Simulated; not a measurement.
**CH5AlFN (SMILES C[NH][AlH][F]): levels of theory compared**

Aim: a comparison of 6 runs (B3LYP/6-31G*, B2PLYP/def2-SVP, BLYP/def2-SVP, PBE/def2-SVP, MP2/def2-SVP, CCSD/def2-SVP) of CH5AlFN. 

The results are computed with an electronic-structure code.

122 further runs of the same task are left out: 122 set aside as unsound or not needed. Runs told in other sessions of the task aren't counted.

### Step 1. The molecule

CH5AlFN: 9 atoms, total charge 0, spin state singlet. SMILES: `C[NH][AlH][F]`. One bond was lengthened or shortened from a relaxed shape.

Bond lengths: C1–N2 1.448 Å, N2–Al3 1.758 Å, Al3–F4 1.899 Å, C1–H5 1.096 Å, C1–H6 1.093 Å, C1–H7 1.096 Å, N2–H8 1.009 Å, Al3–H9 1.571 Å. Some angles: C1–N2–Al3 127.2°, N2–Al3–F4 117.9°, C1–N2–H8 112.3°, Al3–N2–H8 120.5°, N2–C1–H5 112.3°, N2–C1–H6 110.0°, N2–C1–H7 112.3°, N2–Al3–H9 122.1°, F4–Al3–H9 120.1°, H5–C1–H6 107.1°.

### Step 2. The energy at B3LYP/6-31G(d) (Cartesian functions) (run 1)

job.yaml reads:

```yaml
basis:
  gaussian:
    orbitals: "6-31G*"
crystal:
  periodic: [false, false, false]
  atoms:
    - {symbol: C, position_ang: [-0.572416, 1.066656, -0.880962]}
    - {symbol: "N", position_ang: [-0.083416, -0.210244, -0.404162]}
    - {symbol: Al, position_ang: [0.576384, -0.569544, 1.185338]}
    - {symbol: F, position_ang: [1.143100, -2.349500, 1.529300]}
    - {symbol: H, position_ang: [-1.631416, 1.028656, -1.161262]}
    - {symbol: H, position_ang: [-0.475316, 1.821156, -0.095662]}
    - {symbol: H, position_ang: [-0.009216, 1.430556, -1.747962]}
    - {symbol: H, position_ang: [-0.154916, -0.933744, -1.103662]}
    - {symbol: H, position_ang: [0.704384, 0.526956, 2.302938]}
accuracy: high
magnetization:
  spin_polarized: false
output:
  orbitals: {seedname: orbitals}
hamiltonian:
  xc: {name: B3LYP}
```

Launch:

```sh
dft run job.yaml --threads 1 --pin off --max-ram 2610MiB --events-out events.jsonl --progress --plain --runs-dir runs
```

Log:

```text
Warning: RAYON_NUM_THREADS=1 ignored (pool sized by the plan → 1); use --threads N
Functional definition: B3LYP
  name "B3LYP"
  parameter a0 = 0.2
  parameter ax = 0.72
  parameter ac = 0.81
  exchange = (1 - a0 - ax)*slater_x + ax*b88_x + a0*exact_x
  correlation = (1 - ac)*vwn_rpa_c + ac*lyp_c
1639 factors; integrals over basis functions are off by at most 7.3e-9 eV
mean field evaluation 1: about -11915.3507 eV, gradient 6.7e1 eV
mean field evaluation 2: about -11890.6232 eV, gradient 1.2e2 eV
mean field evaluation 4: about -11924.1807 eV, gradient 8.1e0 eV
mean field evaluation 8: about -11924.4127 eV, gradient 9.2e-1 eV
mean field evaluation 16: about -11924.4148 eV, gradient 1.9e-5 eV
mean field -11924.41483053 eV, -438.2141623631 hartree, gradient 3.8e-8 eV, S^2 0.000000; 0 other end points of the search recorded, 0 dependent functions left out
reference -11924.41487142 eV, -438.2141638659 hartree; 20, 20 occupied and 54, 54 virtual orbitals, 1639 factors
Total energy: -11924.41487142 eV, -438.2141638659 hartree
```

It took 5.7 s on 1 thread of Arm Neoverse V2, shared host; peak memory 0.22 GiB.

### Step 3. The energy at B2PLYP/def2-SVP (run 2)

in.yaml reads:

```yaml
basis:
  gaussian:
    orbitals: def2-SVP
crystal:
  periodic: [false, false, false]
  atoms:
    - symbol: C
      position_ang: [-0.572416, 1.066656, -0.880962]
    - symbol: "N"
      position_ang: [-0.083416, -0.210244, -0.404162]
    - symbol: Al
      position_ang: [0.576384, -0.569544, 1.185338]
    - symbol: F
      position_ang: [1.143100, -2.349500, 1.529300]
    - symbol: H
      position_ang: [-1.631416, 1.028656, -1.161262]
    - symbol: H
      position_ang: [-0.475316, 1.821156, -0.095662]
    - symbol: H
      position_ang: [-0.009216, 1.430556, -1.747962]
    - symbol: H
      position_ang: [-0.154916, -0.933744, -1.103662]
    - symbol: H
      position_ang: [0.704384, 0.526956, 2.302938]
correlation:
  frozen_orbitals: {Al: 5, C: 1, F: 1, H: 0, "N": 1}
hamiltonian:
  xc: {name: B2PLYP}
accuracy: high
output: {orbitals: {seedname: orbitals}}
```

Launch:

```sh
dft run in.yaml --threads 1 --pin off --max-ram 2610MiB --events-out events.jsonl --progress --plain --runs-dir runs
```

Log:

```text
Warning: RAYON_NUM_THREADS=1 ignored (pool sized by the plan → 1); use --threads N
Functional definition: B2PLYP
  name "B2PLYP"
  parameter a = 0.53
  parameter c = 0.27
  exchange = (1 - a)*b88_x + a*exact_x
  correlation = (1 - c)*lyp_c + c*(mp2_os + mp2_ss)
1937 factors; integrals over basis functions are off by at most 7.6e-9 eV
mean field evaluation 1: about -11898.9567 eV, gradient 5.3e1 eV
mean field evaluation 2: about -11899.2781 eV, gradient 5.3e1 eV
mean field evaluation 4: about -11904.9738 eV, gradient 3.4e0 eV
mean field evaluation 8: about -11905.0228 eV, gradient 2.3e-1 eV
mean field evaluation 16: about -11905.0229 eV, gradient 2.1e-5 eV
mean field -11905.02291179 eV, -437.5015224940 hartree, gradient 8.1e-8 eV, S^2 0.000000; 0 other end points of the search recorded, 0 dependent functions left out
8 core orbitals not correlated: weight in the atoms' cores, before any rotation towards them, 1.000 or more for the frozen orbitals, at most 0.000 for the correlated occupied ones
reference -11905.02293849 eV, -437.5015234752 hartree; 12, 12 occupied and 65, 65 virtual orbitals, 1937 factors
second order -18.84146679 eV of doubles, -0.00000000 eV of singles
Total energy: -11910.11013453 eV, -437.6884744812 hartree
```

Wall time 10 s (1 thread of Arm Neoverse V2, shared host); peak memory 0.27 GiB.

Runs 3 to 5 aren't shown in full; the table further down has their settings and results.

### Step 4. A single-point energy at CCSD/def2-SVP (run 6)

run.yaml reads:

```yaml
crystal:
  periodic: [false, false, false]
  atoms:
    - {symbol: C, position_ang: [-0.572416, 1.066656, -0.880962]}
    - {symbol: "N", position_ang: [-0.083416, -0.210244, -0.404162]}
    - {symbol: Al, position_ang: [0.576384, -0.569544, 1.185338]}
    - {symbol: F, position_ang: [1.143100, -2.349500, 1.529300]}
    - {symbol: H, position_ang: [-1.631416, 1.028656, -1.161262]}
    - {symbol: H, position_ang: [-0.475316, 1.821156, -0.095662]}
    - {symbol: H, position_ang: [-0.009216, 1.430556, -1.747962]}
    - {symbol: H, position_ang: [-0.154916, -0.933744, -1.103662]}
    - {symbol: H, position_ang: [0.704384, 0.526956, 2.302938]}
basis:
  gaussian: {orbitals: def2-SVP}
correlation: {method: ccsd, frozen_orbitals: {Al: 5, C: 1, F: 1, H: 0, "N": 1}}
accuracy: high
scf: {omitted_lower_state_checks: [cluster_reference, increment]}
```

Launch:

```sh
dft run run.yaml --threads 1 --pin off --max-ram 2610MiB --events-out events.jsonl --progress --plain --runs-dir runs
```

Log:

```text
Warning: RAYON_NUM_THREADS=1 ignored (pool sized by the plan → 1); use --threads N
Functional definition: HF
  name "HF"
  exchange = exact_x
  correlation = 0
these checks for a lower state are left out or cut short: cluster_reference, increment
1937 factors; integrals over basis functions are off by at most 7.6e-9 eV
mean field evaluation 1: about -11872.0848 eV, gradient 4.1e1 eV
mean field evaluation 2: about -11872.1630 eV, gradient 4.1e1 eV
mean field evaluation 4: about -11875.9165 eV, gradient 2.8e0 eV
mean field evaluation 8: about -11875.9605 eV, gradient 2.5e-1 eV
mean field evaluation 16: about -11875.9608 eV, gradient 1.2e-8 eV
mean field -11875.96077505 eV, -436.4335086677 hartree, gradient 1.2e-8 eV, S^2 0.000000; 0 other end points of the search recorded, 0 dependent functions left out
8 core orbitals not correlated: weight in the atoms' cores, before any rotation towards them, 1.000 or more for the frozen orbitals, at most 0.000 for the correlated occupied ones
reference -11875.96077505 eV, -436.4335086677 hartree; 12, 12 occupied and 65, 65 virtual orbitals, 1937 factors
second order -15.46644834 eV of doubles, -0.00000000 eV of singles
cycle   1  -15.89769482 eV  change   -4.3e-1 eV  update   9.8e-2
cycle   2  -16.27970407 eV  change   -3.8e-1 eV  update   3.1e-2
cycle   3  -16.40709696 eV  change   -1.3e-1 eV  update   1.9e-2
cycle   4  -16.40677257 eV  change    3.2e-4 eV  update   5.1e-3
cycle   5  -16.40168968 eV  change    5.1e-3 eV  update   2.2e-3
cycle   6  -16.40187276 eV  change   -1.8e-4 eV  update   8.2e-4
cycle   7  -16.40168936 eV  change    1.8e-4 eV  update   2.6e-4
cycle   8  -16.40158829 eV  change    1.0e-4 eV  update   8.8e-5
cycle   9  -16.40160391 eV  change   -1.6e-5 eV  update   3.8e-5
cycle  10  -16.40161923 eV  change   -1.5e-5 eV  update   1.2e-5
cycle  11  -16.40161586 eV  change    3.4e-6 eV  update   4.9e-6
cycle  12  -16.40161900 eV  change   -3.1e-6 eV  update   2.0e-6
cycle  13  -16.40162020 eV  change   -1.2e-6 eV  update   6.3e-7
cycle  14  -16.40162082 eV  change   -6.2e-7 eV  update   2.6e-7
cycle  15  -16.40162102 eV  change   -2.0e-7 eV  update   9.2e-8
cycle  16  -16.40162104 eV  change   -2.3e-8 eV  update   4.0e-8
cycle  17  -16.40162104 eV  change    2.6e-9 eV  update   2.4e-8
cycle  18  -16.40162147 eV  change   -4.3e-7 eV  update   1.1e-7
cycle  19  -16.40162149 eV  change   -1.8e-8 eV  update   2.8e-8
cycle  20  -16.40162151 eV  change   -2.4e-8 eV  update   9.5e-9
cycle  21  -16.40162152 eV  change   -7.0e-9 eV  update   3.7e-9
cycle  22  -16.40162152 eV  change   -1.8e-9 eV  update   1.2e-9
Total energy: -11892.36239657 eV, -437.0362571412 hartree
Checks for a lower state left out: cluster_reference, increment
```

Wall time 13 s (1 thread of Arm Neoverse V2, shared host); peak memory 0.48 GiB.

### Step 5. The series

| run | level | Cartesian functions | frozen core orbitals | energy (Eh) | HOMO energy (eV) | LUMO energy (eV) | HOMO–LUMO gap (eV) | wall time |
| --- | --- | --- | --- | --- | --- | --- | --- | --- |
| 1 | B3LYP/6-31G* (Cartesian functions) | yes | – | -438.214164 | -6.79 | -0.49 | 6.30 | 5.7 s |
| 2 | B2PLYP/def2-SVP | no | 8 | -437.688474 | -8.40 | 0.69 | 9.09 | 10 s |
| 3 | BLYP/def2-SVP | no | – | -437.931894 | -5.65 | -0.94 | 4.70 | 5.7 s |
| 4 | PBE/def2-SVP | no | – | -437.625247 | -5.79 | -1.06 | 4.73 | 5.7 s |
| 5 | MP2/def2-SVP | no | 8 | -437.001890 | – | – | – | 2.3 s |
| 6 | CCSD/def2-SVP | no | 8 | -437.036257 | – | – | – | 13 s |

### Step 6. Outcome

| quantity | value |
| --- | --- |
| run 6: total energy | -437.03626 Eh |
| run 6: correlation energy (8 core orbitals frozen) | -602.7 mEh |
| run 6: T1 diagnostic | 0.014 |

Over runs 1, 2, 3, 4 the HOMO–LUMO gap runs from 4.70 eV (BLYP/def2-SVP) to 9.09 eV (B2PLYP/def2-SVP). A double hybrid's value is that of its SCF part. Totals of different functionals can't be ranked against each other. All runs together took 43 s, the longest 13 s.
